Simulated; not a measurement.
# Ir2Ru3: properties of a relaxed candidate, part 2 of 3

The task, for Ir2Ru3: see whether it has a gap, which orbitals make up the states near it and how charge is shared, tighten the relaxation and test it by its phonons.

DFT PBE, scalar-relativistic, plane waves, PAW.

**5. Relaxing to 0.001 eV/Å, on the response runs' mesh and smearing**

input.yaml

```yaml
crystal:
  lattice:
    - [2.7355787299, 2.89e-08, 0.0]
    - [-1.3677893899, 2.3690806597, 0.0]
    - [0.0, 0.0, 21.6918196]
  atoms:
    - { symbol: Ru, position: [0.3333333333, 0.6666666667, 0.048292] }
    - { symbol: Ru, position: [0.3333333333, 0.6666666667, 0.25] }
    - { symbol: Ru, position: [0.3333333333, 0.6666666667, 0.451708] }
    - { symbol: Ru, position: [0.6666666667, 0.3333333333, 0.548292] }
    - { symbol: Ru, position: [0.6666666667, 0.3333333333, 0.75] }
    - { symbol: Ru, position: [0.6666666667, 0.3333333333, 0.951708] }
    - { symbol: Ir, position: [0.3333333333, 0.6666666667, 0.649571] }
    - { symbol: Ir, position: [0.3333333333, 0.6666666667, 0.850429] }
    - { symbol: Ir, position: [0.6666666667, 0.3333333333, 0.149571] }
    - { symbol: Ir, position: [0.6666666667, 0.3333333333, 0.350429] }
basis:
  ecutwfc: 420
kpoints:
  mp_grid: { grid: [18, 18, 2] }
hamiltonian:
  xc: pbe
scf:
  occupations: { method: fermi_dirac, width: 0.15 }
output:
  forces: true
  stress: true
  eigenvalues: true
relax:
  adjacent_minimum: "off"
  f_tol: 0.001
  max_steps: 60
  cell: { stress_tol: 0.01 }
```

Started as:

```
> dft run input.yaml --threads 4 --pin off --max-ram 8192MiB --backend cpu --events-out ev --progress --plain --runs-dir out
```

What it wrote:

```text
Warning: RAYON_NUM_THREADS=4 ignored (pool sized by the plan → 4); use --threads N
band count auto-derived: 101 (N_el = 164.0; filled up to band 82; 99 by the electrons, moments and atoms)
[... 9 set-up lines as earlier in the session ...]
Crystal: 10 atoms, lattice volume = 140.580 Å³
Basis set: ecut = 420 eV, 2743 PW (Γ), exchange–correlation on 40×40×300 points (8 copies of the dense FFT grid, shifted against one another)
Bands: 101, of which v1, the nominal top of the filled ones, is band 82 counted from 1 (81 counted from 0)
[... 2 set-up lines as earlier in the session ...]
k-points: 74 of 648
[... 8 set-up lines as earlier in the session ...]
SCF iter   1: F=—  HF=-83014.045199 eV  |F-HF|=—  |Δ(HF+E_count)|=         —  Δρ=8.27e-3  dr2=2.47e-1  ethr=1.77e-3  ⟨swp⟩=5.1  Hψ=23432  notcnv=0  defer=18
preconditioner: auto → Kerker (q_TF=auto, 2.799 Å⁻¹)  [metal: Δε(μ)=0.008 eV  Ē_g=6.268 eV  σ=0.150 eV  W_gap=0.01  n_scr=60 (ndim 8)  ℏωp=28.7 eV  f_vac=0.000  D(μ)=9.07/eV (n_scr^D=112)]
SCF iter   2: F=—  HF=-83014.058865 eV  |F-HF|=—  |Δ(HF+E_count)|=   1.37e-2  Δρ=4.81e-3  dr2=9.53e-2  ethr=1.51e-4  ⟨swp⟩=1.0  Hψ=8658  notcnv=0  defer=18
SCF iter   3: F=—  HF=-83014.062622 eV  |F-HF|=—  |Δ(HF+E_count)|=   3.76e-3  Δρ=5.48e-4  dr2=2.45e-3  ethr=5.81e-5  ⟨swp⟩=1.0  Hψ=7419  notcnv=0  defer=18
SCF iter   4: F=—  HF=-83014.062477 eV  |F-HF|=—  |Δ(HF+E_count)|=   1.45e-4  Δρ=1.88e-4  dr2=3.77e-4  ethr=1.50e-6  ⟨swp⟩=1.6  Hψ=8252  notcnv=0  defer=18
SCF iter   5: F=—  HF=-83014.062469 eV  |F-HF|=—  |Δ(HF+E_count)|=   7.62e-6  Δρ=7.47e-5  dr2=1.05e-5  ethr=2.30e-7  ⟨swp⟩=1.7  Hψ=7680  notcnv=0  defer=18
SCF iter   6: F=—  HF=-83014.062486 eV  |F-HF|=—  |Δ(HF+E_count)|=   1.72e-5  Δρ=1.56e-5  dr2=5.79e-7  ethr=6.38e-9  ⟨swp⟩=2.0  Hψ=12072  notcnv=0  defer=18
SCF iter   7: F=-83014.062486 eV  HF=-83014.062486 eV  |F-HF|=2.83e-8  |Δ(HF+E_count)|=   2.88e-9  Δρ=3.55e-6  dr2=4.00e-8  ethr=6.10e-11  ⟨swp⟩=6.5  Hψ=24919  notcnv=0
SCF 1 converged in 7 iterations: F = -83014.062486 eV  dr2 = 4.00e-8
relax step   1: F+E_penalty+E_count = -83014.06248602 eV  Δ(F+E_penalty+E_count) = +0.000e0 eV  max|allowed force component| = 4.225e-2 eV/Å  Δτ_max = 0.0000 Å  P = +0.621 GPa  Ω = 140.580 Å³  (7 SCF iters, dr2 threshold 1.00e-7 eV, accepted)
Crystal: 10 atoms, lattice volume = 141.205 Å³
Basis set: ecut = 420 eV, 2791 PW (Γ), exchange–correlation on 40×40×300 points (8 copies of the dense FFT grid, shifted against one another)
Initial density: handed on by an earlier stage of this run
Initial wavefunctions: those handed on with the density
iter 1 solved again at ethr=7.80e-7 eV; its pass at ethr=3.10e-3 eV (dr2=1.28e-3 eV) is discarded
SCF iter   1: F=—  HF=-83014.062030 eV  |F-HF|=—  |Δ(HF+E_count)|=         —  Δρ=5.42e-4  dr2=1.21e-3  ethr=7.80e-7  ⟨swp⟩=2.5  Hψ=29776  notcnv=0
preconditioner: auto → Kerker (q_TF=auto, 2.797 Å⁻¹)  [metal: Δε(μ)=0.012 eV  Ē_g=6.230 eV  σ=0.150 eV  W_gap=0.02  n_scr=60 (ndim 8)  ℏωp=28.6 eV  f_vac=0.000  D(μ)=9.23/eV (n_scr^D=112)]
SCF iter   2: F=—  HF=-83014.061994 eV  |F-HF|=—  |Δ(HF+E_count)|=   3.59e-5  Δρ=2.98e-4  dr2=4.05e-4  ethr=7.35e-7  ⟨swp⟩=1.0  Hψ=7474  notcnv=0
SCF iter   3: F=—  HF=-83014.061971 eV  |F-HF|=—  |Δ(HF+E_count)|=   2.36e-5  Δρ=4.03e-5  dr2=1.63e-5  ethr=2.47e-7  ⟨swp⟩=1.0  Hψ=7474  notcnv=0
SCF iter   4: F=—  HF=-83014.061969 eV  |F-HF|=—  |Δ(HF+E_count)|=   1.23e-6  Δρ=1.36e-5  dr2=1.21e-6  ethr=9.95e-9  ⟨swp⟩=1.0  Hψ=7474  notcnv=0
iter 5 did not close the SCF: its close was put off for the readings that it lacked (scf_convergence_deferred on its scf_iter line)
SCF iter   5: F=-83014.061969 eV  HF=-83014.061969 eV  |F-HF|=1.07e-7  |Δ(HF+E_count)|=   9.04e-8  Δρ=4.41e-6  dr2=1.17e-7  ethr=7.37e-10  ⟨swp⟩=2.0  Hψ=12207  notcnv=0
SCF iter   6: F=-83014.061969 eV  HF=-83014.061969 eV  |F-HF|=3.58e-9  |Δ(HF+E_count)|=   3.91e-9  Δρ=1.24e-6  dr2=4.72e-9  ethr=7.11e-11  ⟨swp⟩=1.9  Hψ=17301  notcnv=0
SCF 2 converged in 6 iterations: F = -83014.061969 eV  dr2 = 4.72e-9
relax step   2: F+E_penalty+E_count = -83014.06196922 eV  Δ(F+E_penalty+E_count) = +5.168e-4 eV  max|allowed force component| = 8.076e-3 eV/Å  Δτ_max = 0.0019 Å  P = -0.847 GPa  Ω = 141.205 Å³  energy of the carried Pulay correction = -2.945e-4 eV  (6 SCF iters, dr2 threshold 1.00e-6 eV, rejected (line search))
Crystal: 10 atoms, lattice volume = 140.826 Å³
Basis set: ecut = 420 eV, 2767 PW (Γ), exchange–correlation on 40×40×300 points (8 copies of the dense FFT grid, shifted against one another)
iter 1 solved again at ethr=1.86e-7 eV; its pass at ethr=3.10e-3 eV (dr2=3.05e-4 eV) is discarded
SCF iter   1: F=—  HF=-83014.063450 eV  |F-HF|=—  |Δ(HF+E_count)|=         —  Δρ=2.71e-4  dr2=2.83e-4  ethr=1.86e-7  ⟨swp⟩=2.1  Hψ=28594  notcnv=0
preconditioner: auto → Kerker (q_TF=auto, 2.798 Å⁻¹)  [metal: Δε(μ)=0.018 eV  Ē_g=6.254 eV  σ=0.150 eV  W_gap=0.03  n_scr=60 (ndim 8)  ℏωp=28.7 eV  f_vac=0.000  D(μ)=9.16/eV (n_scr^D=112)]
SCF iter   2: F=—  HF=-83014.063444 eV  |F-HF|=—  |Δ(HF+E_count)|=   5.67e-6  Δρ=1.50e-4  dr2=9.51e-5  ethr=1.73e-7  ⟨swp⟩=1.0  Hψ=7474  notcnv=0
SCF iter   3: F=—  HF=-83014.063441 eV  |F-HF|=—  |Δ(HF+E_count)|=   2.76e-6  Δρ=1.98e-5  dr2=3.82e-6  ethr=5.80e-8  ⟨swp⟩=1.0  Hψ=7474  notcnv=0
SCF iter   4: F=—  HF=-83014.063440 eV  |F-HF|=—  |Δ(HF+E_count)|=   7.40e-7  Δρ=6.32e-6  dr2=3.34e-7  ethr=2.33e-9  ⟨swp⟩=1.0  Hψ=7474  notcnv=0
SCF iter   5: F=—  HF=-83014.063440 eV  |F-HF|=—  |Δ(HF+E_count)|=   1.89e-8  Δρ=2.17e-6  dr2=2.10e-8  ethr=2.04e-10  ⟨swp⟩=1.4  Hψ=8073  notcnv=0
SCF iter   6: F=—  HF=-83014.063440 eV  |F-HF|=—  |Δ(HF+E_count)|=   2.05e-9  Δρ=7.08e-7  dr2=8.68e-10  ethr=1.28e-11  ⟨swp⟩=2.0  Hψ=12577  notcnv=0
SCF iter   7: F=—  HF=-83014.063440 eV  |F-HF|=—  |Δ(HF+E_count)|=  1.31e-10  Δρ=1.62e-7  dr2=1.64e-10  ethr=1.00e-12  ⟨swp⟩=2.2  Hψ=12155  notcnv=0
SCF iter   8: F=-83014.063440 eV  HF=-83014.063440 eV  |F-HF|=2.91e-11  |Δ(HF+E_count)|=  2.91e-11  Δρ=4.26e-8  dr2=2.82e-12  ethr=1.00e-12  ⟨swp⟩=4.0  Hψ=30693  notcnv=0
SCF 3 converged in 8 iterations: F = -83014.063440 eV  dr2 = 2.82e-12
relax step   3: F+E_penalty+E_count = -83014.06344041 eV  Δ(F+E_penalty+E_count) = -9.544e-4 eV  max|allowed force component| = 6.291e-3 eV/Å  Δτ_max = 0.0015 Å  P = +0.030 GPa  Ω = 140.826 Å³  energy of the carried Pulay correction = -1.158e-4 eV  (8 SCF iters, accepted)
[... 12 lines left out ...]
relax step   4: F+E_penalty+E_count = -83014.06343586 eV  Δ(F+E_penalty+E_count) = +4.558e-6 eV  max|allowed force component| = 2.589e-3 eV/Å  Δτ_max = 0.0002 Å  P = -0.018 GPa  Ω = 140.847 Å³  energy of the carried Pulay correction = -1.258e-4 eV  (6 SCF iters, dr2 threshold 5.04e-9 eV, accepted)
[... 12 lines left out ...]
relax step   5: F+E_penalty+E_count = -83014.06344492 eV  Δ(F+E_penalty+E_count) = -9.061e-6 eV  max|allowed force component| = 3.226e-3 eV/Å  Δτ_max = 0.0003 Å  P = +0.031 GPa  Ω = 140.825 Å³  energy of the carried Pulay correction = -1.156e-4 eV  (6 SCF iters, dr2 threshold 1.33e-9 eV, rejected (line search))
[... 10 lines left out ...]
relax step   6: F+E_penalty+E_count = -83014.06344102 eV  Δ(F+E_penalty+E_count) = -5.164e-6 eV  max|allowed force component| = 1.060e-5 eV/Å  Δτ_max = 0.0001 Å  P = -0.000 GPa  Ω = 140.839 Å³  energy of the carried Pulay correction = -1.220e-4 eV  (6 SCF iters, accepted)
Initial wavefunctions: pseudopotential atomic-orbital guess (no wavefunctions were taken with the density)
iter 1 solved again at ethr=4.05e-8 eV; its pass at ethr=3.10e-3 eV (dr2=6.65e-5 eV) is discarded
SCF iter   1: F=—  HF=-83014.063548 eV  |F-HF|=—  |Δ(HF+E_count)|=         —  Δρ=2.50e-5  dr2=2.81e-8  ethr=4.05e-8  ⟨swp⟩=3.3  Hψ=44341  notcnv=0
SCF iter   2: F=—  HF=-83014.063554 eV  |F-HF|=—  |Δ(HF+E_count)|=   6.42e-6  Δρ=1.27e-5  dr2=7.00e-9  ethr=1.71e-11  ⟨swp⟩=3.0  Hψ=15449  notcnv=0
SCF iter   3: F=—  HF=-83014.063554 eV  |F-HF|=—  |Δ(HF+E_count)|=   3.88e-7  Δρ=1.07e-6  dr2=1.14e-10  ethr=4.27e-12  ⟨swp⟩=1.0  Hψ=7474  notcnv=0
SCF iter   4: F=—  HF=-83014.063554 eV  |F-HF|=—  |Δ(HF+E_count)|=   2.47e-9  Δρ=1.24e-7  dr2=9.40e-12  ethr=1.00e-12  ⟨swp⟩=1.0  Hψ=7474  notcnv=0
iter 5 did not close the SCF: its close was put off for the readings that it lacked (scf_convergence_deferred on its scf_iter line)
SCF iter   5: F=-83014.063554 eV  HF=-83014.063554 eV  |F-HF|=5.82e-11  |Δ(HF+E_count)|=  1.46e-11  Δρ=1.95e-8  dr2=3.37e-13  ethr=1.00e-12  ⟨swp⟩=1.0  Hψ=7474  notcnv=0
iter 6 did not close the SCF: its close was put off for the readings that it lacked (scf_convergence_deferred on its scf_iter line)
SCF iter   6: F=-83014.063554 eV  HF=-83014.063554 eV  |F-HF|=4.37e-11  |Δ(HF+E_count)|=    0.00e0  Δρ=5.18e-9  dr2=1.14e-13  ethr=1.00e-12  ⟨swp⟩=1.0  Hψ=7474  notcnv=0
iter 7 did not close the SCF: its close was put off for the readings that it lacked (scf_convergence_deferred on its scf_iter line)
SCF iter   7: F=-83014.063554 eV  HF=-83014.063554 eV  |F-HF|=0.00e0  |Δ(HF+E_count)|=    0.00e0  Δρ=2.22e-9  dr2=2.28e-14  ethr=1.00e-12  ⟨swp⟩=1.0  Hψ=7474  notcnv=0
iter 8 did not close the SCF: its close was put off for the readings that it lacked (scf_convergence_deferred on its scf_iter line)
SCF iter   8: F=-83014.063554 eV  HF=-83014.063554 eV  |F-HF|=2.91e-11  |Δ(HF+E_count)|=    0.00e0  Δρ=1.45e-9  dr2=3.49e-15  ethr=1.00e-12  ⟨swp⟩=1.0  Hψ=7474  notcnv=0
SCF iter   9: F=-83014.063554 eV  HF=-83014.063554 eV  |F-HF|=1.46e-11  |Δ(HF+E_count)|=  1.46e-11  Δρ=4.05e-10  dr2=3.22e-16  ethr=1.00e-12  ⟨swp⟩=2.0  Hψ=16890  notcnv=0
SCF 7 converged in 9 iterations: F = -83014.063554 eV  dr2 = 3.22e-16
relax step   7: F+E_penalty+E_count = -83014.06355436 eV  Δ(F+E_penalty+E_count) = -1.133e-4 eV  max|allowed force component| = 5.842e-6 eV/Å  Δτ_max = 0.0000 Å  P = -0.001 GPa  Ω = 140.839 Å³  stress off target by 3.02e-3 GPa  SCF on the basis re-selected at this cell (its energy is not comparable with the rows above)  (9 SCF iters)
basis re-selected at this cell: Δ(F+E_penalty+E_count) = -1.133e-4 eV, ΔP = -0.001 GPa vs the last step (what re-selecting the basis moved, of the pressure what is left beyond the Pulay correction that the steps carried, after the strain that the cell walked since its last selection, with what the two solves' SCF thresholds leave and, on support functions, any second-order correction that the steps lacked; it is no measure of the basis error at this ecutwfc). This SCF's stress stands 3.02e-3 GPa from its target on what of the cell is left free (relax.cell.stress_tol is 1.00e-2 GPa) and its largest allowed force component is 5.84e-6 eV/Å (relax.f_tol is 1.00e-3 eV/Å): within both
SCF converged after 9 iterations
Free energy (F): -83014.063554 eV
Harris-Foulkes:  -83014.063554 eV  (|F-HF|=1.46e-11)
Internal energy: -83013.373071 eV  (E = F + TS)
E sigma→0 (E₀):  -83013.718313 eV
Entropy (-TS):   -0.690484 eV (-69.048 meV/atom)
Fermi energy:    23.968165 eV
--- Per-component energies (eV) ---
  E_band       = -737.092640
  E_kinetic    = 5570.317488
  E_local      = -12027.832969  (includes V_loc(G=0)·N_el)
  E_nonlocal   = 2348.699750
  E_hartree    = 4130.991576
  E_xc         = -2213.819999
  E_vxc        = -2633.994560  (∫ρ·V_xc dr)
  E_paw        = -57657.271937  (= ΣΔE_a)
  E_vpaw       = -2256.264704  (= ΣTr[D̂ρ^β])
  E_aug_tail   = -0.000796  (compensation charges beyond the density's cutoff)
  E_ewald      = -23164.456184
  E_smearing   = -0.690484  (= −TS)
  E_closure    = 0.000000  (closes the sum)
  Σ components = -83014.063554   (vs F -83014.063554, Δ=0.00e0)
--- Forces (eV/Å), atoms counted from 1 ---
  atom   1  Ru     0.00000000     0.00000000     0.00000584
  atom   2  Ru     0.00000000     0.00000000     0.00000000
  atom   3  Ru    -0.00000000     0.00000000    -0.00000584
  atom   4  Ru    -0.00000000    -0.00000000     0.00000584
  atom   5  Ru    -0.00000000    -0.00000000     0.00000000
  atom   6  Ru    -0.00000000    -0.00000000    -0.00000584
  atom   7  Ir    -0.00000000     0.00000000    -0.00000427
  atom   8  Ir     0.00000000     0.00000000     0.00000427
  atom   9  Ir    -0.00000000    -0.00000000    -0.00000427
  atom  10  Ir    -0.00000000    -0.00000000     0.00000427
  max |Σ_I F_I| component: 5.09e-17 eV/Å
--- Stress (GPa, compression-positive) ---
       -0.003025       0.000000       0.000000
        0.000000      -0.003025       0.000000
        0.000000       0.000000       0.002088
  P = ⅓ Tr σ = -0.0013 GPa (-0.013 kbar)
--- Band table (eV; the first three rows and the last of 74) ---
  k-point 0: bands = ["-68.8510", "-68.8510", "-68.8510", "-68.8510", "-49.2402", "-49.2402", "-49.2014", "-49.2014", "-49.1277", "-49.1277", "-25.7557", "-25.7553", "-25.7431", "-25.7426", "-25.4372", "-25.4372", "-25.4372", "-25.4372", "-25.4370", "-25.4370", "-25.4370", "-25.4370", "-19.5242", "-19.5233", "-19.2450", "-19.2433", "-18.9253", "-18.9245", "-18.8302", "-18.8302", "-18.8302", "-18.8302", "-18.7971", "-18.7971", "-18.7971", "-18.7971", "-18.7325", "-18.7325", "-18.7325", "-18.7325", "14.2928", "14.4637", "14.8603", "15.1349", "17.0097", "17.0934", "17.2096", "17.3497", "17.6755", "17.9195", "20.1468", "20.2770", "20.2770", "20.3423", "20.3423", "20.3992", "20.3992", "20.4711", "20.4711", "20.6361", "20.6499", "20.7147", "20.9502", "20.9502", "21.0614", "21.0614", "21.1430", "21.1430", "21.1614", "21.1756", "21.4392", "21.4931", "21.4931", "21.5398", "21.5398", "21.6985", "21.6985", "22.0921", "22.0921", "22.5954", "22.5954", "22.7100", "22.7100", "22.9253", "23.2704", "23.5257", "23.5257", "23.6952", "23.6952", "24.3024", "24.3024", "24.4376", "24.4772", "24.4772", "24.6503", "24.6503", "24.7929", "24.7929", "24.8271", "24.8271", "32.8174"]
  k-point 1: bands = ["-68.8510", "-68.8510", "-68.8510", "-68.8510", "-49.2402", "-49.2402", "-49.2014", "-49.2014", "-49.1277", "-49.1277", "-25.7555", "-25.7555", "-25.7429", "-25.7429", "-25.4372", "-25.4372", "-25.4372", "-25.4372", "-25.4370", "-25.4370", "-25.4370", "-25.4370", "-19.5237", "-19.5237", "-19.2441", "-19.2441", "-18.9249", "-18.9249", "-18.8302", "-18.8302", "-18.8302", "-18.8302", "-18.7971", "-18.7971", "-18.7971", "-18.7971", "-18.7325", "-18.7325", "-18.7325", "-18.7325", "14.3616", "14.3616", "15.0123", "15.0123", "17.0500", "17.0500", "17.2688", "17.2688", "17.8128", "17.8128", "20.2840", "20.2840", "20.3004", "20.3004", "20.3004", "20.3004", "20.4451", "20.4451", "20.4451", "20.4451", "20.7514", "20.7514", "20.9802", "20.9802", "20.9802", "20.9802", "21.1468", "21.1468", "21.3028", "21.3028", "21.3028", "21.3028", "21.6549", "21.6549", "21.6549", "21.6549", "22.0470", "22.0470", "22.2623", "22.2623", "22.2623", "22.2623", "23.1232", "23.1232", "23.1232", "23.1232", "24.0460", "24.0460", "24.0465", "24.0465", "24.0465", "24.0465", "24.5970", "24.5970", "24.5970", "24.5970", "24.8097", "24.8097", "24.8097", "24.8097", "33.3418"]
  k-point 2: bands = ["-68.8499", "-68.8499", "-68.8498", "-68.8498", "-49.2367", "-49.2367", "-49.1987", "-49.1987", "-49.1257", "-49.1257", "-25.7531", "-25.7527", "-25.7409", "-25.7404", "-25.4545", "-25.4545", "-25.4544", "-25.4544", "-25.4414", "-25.4414", "-25.4411", "-25.4411", "-19.5187", "-19.5179", "-19.2423", "-19.2407", "-18.9379", "-18.9372", "-18.8391", "-18.8391", "-18.8363", "-18.8363", "-18.8176", "-18.8175", "-18.8019", "-18.8019", "-18.7519", "-18.7519", "-18.7361", "-18.7361", "14.4127", "14.5812", "14.9776", "15.2512", "17.1084", "17.1989", "17.2973", "17.4394", "17.7614", "18.0189", "20.0630", "20.1983", "20.2638", "20.2806", "20.3385", "20.3620", "20.4301", "20.4872", "20.5358", "20.5635", "20.5666", "20.5833", "20.7882", "21.0125", "21.0159", "21.0392", "21.1097", "21.1239", "21.2079", "21.3831", "21.4249", "21.4388", "21.5101", "21.5708", "21.6093", "21.6627", "21.7735", "21.9693", "22.0226", "22.5245", "22.5619", "22.6538", "22.6748", "22.7126", "22.9432", "23.5097", "23.5145", "23.5906", "23.6686", "23.7116", "24.3018", "24.4335", "24.4822", "24.6391", "24.6784", "24.8297", "24.8549", "25.1193", "25.2999", "25.8396", "32.8025"]
  k-point 73: bands = ["-68.8067", "-68.8067", "-68.8067", "-68.8067", "-49.0974", "-49.0974", "-49.0800", "-49.0800", "-49.0800", "-49.0800", "-25.8334", "-25.8334", "-25.8293", "-25.8293", "-25.8259", "-25.8259", "-25.8250", "-25.8250", "-25.6599", "-25.6599", "-25.6558", "-25.6558", "-19.3796", "-19.3796", "-19.3794", "-19.3794", "-19.3447", "-19.3447", "-19.2587", "-19.2587", "-19.2585", "-19.2585", "-19.1465", "-19.1465", "-19.1416", "-19.1416", "-18.9893", "-18.9893", "-18.9892", "-18.9892", "17.9884", "17.9884", "18.5548", "18.5548", "18.5883", "18.5883", "18.6770", "18.6770", "18.8479", "18.8479", "18.9687", "18.9687", "19.0007", "19.0007", "19.2650", "19.2650", "19.4876", "19.4876", "19.8408", "19.8408", "20.0832", "20.0832", "20.6730", "20.6730", "20.6874", "20.6874", "20.9167", "20.9167", "21.0188", "21.0188", "22.0745", "22.0745", "22.3049", "22.3049", "22.5829", "22.5829", "23.3506", "23.3506", "24.4621", "24.4621", "24.5139", "24.5139", "24.5740", "24.5740", "24.7019", "24.7019", "24.8147", "24.8147", "24.8648", "24.8648", "28.9920", "28.9920", "29.9849", "29.9849", "30.6551", "30.6551", "30.7315", "30.7315", "31.0478", "31.0478", "31.6412"]
--- Relaxed structure (6 steps of the walk, 4 accepted, 1 SCFs on fresh bases) ---
  F+E_penalty+E_count = -83014.06355436 eV   max|allowed force component| = 5.842e-6 eV/Å   (the final SCF, on the basis selected at the relaxed cell)
  cell:  # Å, volume = 140.8388 Å³
    - [2.735635123000346, 2.8855484105407048e-8, 0.0]
    - [-1.3678175864897553, 2.3691294975755257, 0.0]
    - [0.0, 0.0, 21.73078424528205]
  atoms:
    - { symbol: Ru, position: [0.3333333333333333, 0.6666666666666666, 0.04837265981627986] }
    - { symbol: Ru, position: [0.3333333333333333, 0.6666666666666666, 0.25] }
    - { symbol: Ru, position: [0.3333333333333333, 0.6666666666666666, 0.45162734018372014] }
    - { symbol: Ru, position: [0.6666666666666667, 0.3333333333333333, 0.5483726598162799] }
    - { symbol: Ru, position: [0.6666666666666667, 0.3333333333333333, 0.75] }
    - { symbol: Ru, position: [0.6666666666666667, 0.3333333333333333, 0.9516273401837202] }
    - { symbol: Ir, position: [0.3333333333333333, 0.6666666666666666, 0.6496053282632774] }
    - { symbol: Ir, position: [0.3333333333333333, 0.6666666666666666, 0.8503946717367227] }
    - { symbol: Ir, position: [0.6666666666666667, 0.3333333333333333, 0.14960532826327744] }
    - { symbol: Ir, position: [0.6666666666666667, 0.3333333333333333, 0.3503946717367226] }
```

Run time: 2.4 min. Hardware: 4 threads of Intel Xeon Platinum 8259CL at 2.50GHz (Skylake/Cascade Lake), shared host; peak memory 1.2 GiB.

The steps of the relaxation:

| step | energy from step 1 (eV/cell) | largest force component (eV/Å) | pressure (GPa) | volume (Å³) |
| --- | --- | --- | --- | --- |
| 1 | 0.0000 | 0.0423 | 0.62 | 140.58 |
| 2 | 0.0005 | 0.0081 | -0.85 | 141.21 |
| 3 | -0.0010 | 0.0063 | 0.03 | 140.83 |
| 4 | -0.0010 | 0.0026 | -0.02 | 140.85 |
| 5 | -0.0010 | 0.0032 | 0.03 | 140.83 |
| 6 | -0.0010 | 0.0000 | 0.00 | 140.84 |
| 7 | -0.0011 | 0.0000 | 0.00 | 140.84 |

Step 1 is the start. Step 7 repeats the geometry before it on a plane-wave basis chosen anew for that cell, so its energy need not be comparable with the rows above. Steps 2, 5 were tried and not accepted.

|  | before | after | change |
| --- | --- | --- | --- |
| a (Å) | 2.736 | 2.736 | 0.0 % |
| b (Å) | 2.736 | 2.736 | 0.0 % |
| c (Å) | 21.692 | 21.731 | +0.2 % |
| volume (Å³/atom) | 14.06 | 14.08 | +0.2 % |
| shortest distance (Å) | 2.624 | 2.630 | +0.2 % |
| space group (0.01 Å) | P6_3/mmc | P6_3/mmc | same |

Forces and stress were held to the start's 24 operations: a distortion of lower symmetry was not tested.

[end of part 2 of 3]
